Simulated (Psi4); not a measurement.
# U-revPBE/def2-TZVPP (core potential) run of SrF (SMILES [F][Sr])

Aim: the vertical doublet–quartet gap of SrF at U-revPBE/def2-TZVPP (core potential), from 2 runs. 

The results are computed with Psi4 1.11.

9 further runs of the same task are left out: 8 that didn't finish, 1 set aside as unsound or not needed.

## 1. The molecule

SrF: 2 atoms, total charge 0, spin state doublet. SMILES: `[F][Sr]`. The shape is that of a PBE0-D4/def2-TZVP optimisation.

Bond lengths: F1–Sr2 2.082 Å.

## 2. Energy and gradient at U-revPBE/def2-TZVPP (core potential)

fsr.xyz

```xyz
2
FSr
F      0.000000     0.000000    -0.069330
Sr     0.000000     0.000000     2.012350
```

job.py

```python
import psi4

psi4.set_memory(2200000000)
psi4.set_num_threads(1)
psi4.set_output_file('output.dat', False)

with open('fsr.xyz') as f:
    atoms = ''.join(f.readlines()[2:])
m = psi4.geometry('0 2\n' + atoms + 'symmetry c1\nno_reorient\nno_com')

options = {'basis': 'def2-TZVPP', 'reference': 'uks', 'puream': True, 'e_convergence': 1e-09, 'd_convergence': 1e-08, 'scf_type': 'pk', 'dft_radial_points': 99, 'dft_spherical_points': 590, 'maxiter': 100}
psi4.set_options(options)

result, w = psi4.gradient("revpbe", return_wfn=True)
psi4.oeprop(w, "QUADRUPOLE", "MULLIKEN_CHARGES", "MAYER_INDICES", title="REVPBE")
print('gradient / Eh bohr^-1')
print(result.np.round(6))
print(f'energy = {w.energy():.10f} Eh')
```

On the command line:

```
$ python job.py
```

output.dat:

```text
[...]
    !!!  WARNING: ECP capability is in beta. Please check occupations closely.  !!!
[...]
  Running in c1 symmetry.
[...]
  Nuclear repulsion =   22.878611967401330
[...]
  Multiplicity = 2
[...]
  Nalpha       = 10
  Nbeta        = 9
[...]
    Number of basis functions: 71
[...]
   @UKS iter   1:  -130.48941777764833   -1.25950e-01   9.45745e-03 ADIIS/DIIS
[...]
   @UKS iter  12:  -130.65195768924579   -2.27374e-12   3.60538e-09 DIIS
[...]
   @S^2 Observed:                7.501790027E-01
[...]
    Orbital Energies [Eh]
    ---------------------
    Alpha Occupied:
       1A    -24.154123     2A     -1.492506     3A     -0.965939
       4A     -0.824087     5A     -0.824087     6A     -0.795208
       7A     -0.272147     8A     -0.268356     9A     -0.268356
      10A     -0.122993
    Alpha Virtual:
      11A     -0.056184    12A     -0.056184    13A     -0.042230
      14A     -0.039698    15A     -0.039698    16A      0.006870
      17A      0.006870    18A      0.032068    19A      0.040344
      20A      0.073552    21A      0.073552    22A      0.076987
      23A      0.076987    24A      0.089486    25A      0.093723
[...]
  @UKS Final Energy:  -130.65195768924579
   => Energetics <=
    Nuclear Repulsion Energy =             22.8786119674013300
    One-Electron Energy =                -236.5988790262414057
    Two-Electron Energy =                  97.9018805364550246
    DFT Exchange-Correlation Energy =     -14.8335711668607253
    Empirical Dispersion Energy =           0.0000000000000000
    VV10 Nonlocal Energy =                  0.0000000000000000
    Total Energy =                       -130.6519576892457906
[...]
  -Total Gradient:
     Atom            X                  Y                   Z
    ------   -----------------  -----------------  -----------------
       1        0.000000000059    -0.000000000035     0.001626717658
       2       -0.000000000059     0.000000000035    -0.001592182467
[...]
 Multipole Moments:
 ------------------------------------------------------------------------------------
     Multipole            Electronic (a.u.)      Nuclear  (a.u.)        Total (a.u.)
 ------------------------------------------------------------------------------------
 L = 1.  Multiply by 2.5417464519 to convert [e a0] to [Debye]
 Dipole X            :         -0.0000000            0.0000000           -0.0000000
 Dipole Y            :          0.0000000            0.0000000            0.0000000
 Dipole Z            :        -35.5775406           36.8487713            1.2712307
 Magnitude           :                                                    1.2712307
 L = 2.  Multiply by 1.3450342976 to convert [e a0^2] to [Debye ang]
 Quadrupole XX       :        -20.4571770            0.0000000          -20.4571770
 Quadrupole XY       :         -0.0000000            0.0000000           -0.0000000
[...]
  Mulliken Charges: (a.u.)
   Center  Symbol    Alpha    Beta     Spin     Total
       1     F     4.80752  4.81119 -0.00367 -0.61872
       2    SR     5.19248  4.18881  1.00367  0.61872
   Total alpha = 10.00000, Total beta =  9.00000, Total charge =  0.00000
  Mayer Bond Indices:
  Total Bond Index:
  Irrep: 1 Size: 2 x 2
                 1                   2
[...]
```

The script printed:

```text
gradient / Eh bohr^-1
[[ 0.       -0.        0.001627]
 [-0.        0.       -0.001592]]
energy = -130.6519576892 Eh
```

Run time: 20 s. Hardware: 1 thread of Intel Xeon at 2.50GHz (Skylake/Cascade Lake), shared host; peak memory 0.46 GiB.

## 3. The quartet at the same level

input.dat

```
memory 2200 MB

molecule m {
  0 4
  F
  Sr 1 2.08168
  symmetry c1
  no_reorient
  no_com
}

set globals {
  basis def2-TZVPP
  reference uks
  puream true
  e_convergence 1e-09
  d_convergence 1e-08
  scf_type pk
  dft_radial_points 99
  dft_spherical_points 590
  maxiter 100
}

E, wfn = gradient("revpbe", return_wfn=True)
oeprop(wfn, "LOWDIN_CHARGES", "DIPOLE", "MULLIKEN_CHARGES")
```

On the command line:

```
$ psi4 -n 1 input.dat output.dat
```

output.dat, cut to the lines that bear on the results:

```text
[...]
  Running in c1 symmetry.
[...]
  Nuclear repulsion =   22.878611967401330
[...]
  Multiplicity = 4
[...]
  Nalpha       = 11
  Nbeta        = 8
[...]
    Number of basis functions: 71
[...]
   @UKS iter   1:  -130.31458744685708    4.89293e-02   2.98518e-03 DIIS/ADIIS
[...]
   @UKS iter  34:  -130.34354834427782   -2.58638e-12   8.12265e-09 DIIS
[...]
   @S^2 Observed:                3.751442519E+00
[...]
  @UKS Final Energy:  -130.34354834427782
   => Energetics <=
    Nuclear Repulsion Energy =             22.8786119674013300
    One-Electron Energy =                -233.1218452970731505
    Two-Electron Energy =                  94.5554616166519679
    DFT Exchange-Correlation Energy =     -14.6557766312579520
    Empirical Dispersion Energy =           0.0000000000000000
    VV10 Nonlocal Energy =                  0.0000000000000000
    Total Energy =                       -130.3435483442778207
[...]
  -Total Gradient:
     Atom            X                  Y                   Z
    ------   -----------------  -----------------  -----------------
       1       -0.000000004748     0.000000011318     0.093948419047
       2        0.000000005772    -0.000000010991    -0.093915359999
[...]
 Multipole Moments:
 ------------------------------------------------------------------------------------
     Multipole            Electronic (a.u.)      Nuclear  (a.u.)        Total (a.u.)
 ------------------------------------------------------------------------------------
 L = 1.  Multiply by 2.5417464519 to convert [e a0] to [Debye]
 Dipole X            :         -0.0000391            0.0000000           -0.0000391
 Dipole Y            :         -0.0000155            0.0000000           -0.0000155
 Dipole Z            :         21.4472519          -22.1214492           -0.6741973
 Magnitude           :                                                    0.6741973
[...]
  Mulliken Charges: (a.u.)
   Center  Symbol    Alpha    Beta     Spin     Total
       1     F     4.94683  3.95795  0.98888  0.09522
       2    SR     6.05317  4.04205  2.01112 -0.09522
   Total alpha = 11.00000, Total beta =  8.00000, Total charge =  0.00000
  Lowdin Charges: (a.u.)
   Center  Symbol    Alpha    Beta     Spin     Total
       1     F     4.90265  3.89506  1.00759  0.20230
       2    SR     6.09735  4.10494  1.99241 -0.20230
  Total alpha = 11.00000, Total beta =  8.00000, Total charge =  0.00000
[...]
```

Run time: 35 s. Hardware: 1 thread of Intel Xeon at 2.50GHz (Skylake/Cascade Lake), shared host; peak memory 0.46 GiB.

## 4. What came out

Level: U-revPBE/def2-TZVPP (core potential).

```
                                        quantity          value
                           doublet: total energy  -130.65196 Eh
                          doublet: dipole moment         3.23 D
     doublet: HOMO energy (highest over α and β)       -3.35 eV
      doublet: LUMO energy (lowest over α and β)       -2.57 eV
                                   doublet: ⟨S²⟩          0.750
               doublet: largest force on an atom     0.084 eV/Å
                           quartet: total energy  -130.34355 Eh
                          quartet: dipole moment         1.71 D
     quartet: HOMO energy (highest over α and β)       -2.02 eV
                                   quartet: ⟨S²⟩          3.751
               quartet: largest force on an atom     4.831 eV/Å
vertical energy of the quartet above the doublet       8.392 eV
```

At this shape the quartet lies 8.39 eV (194 kcal/mol) above the doublet.
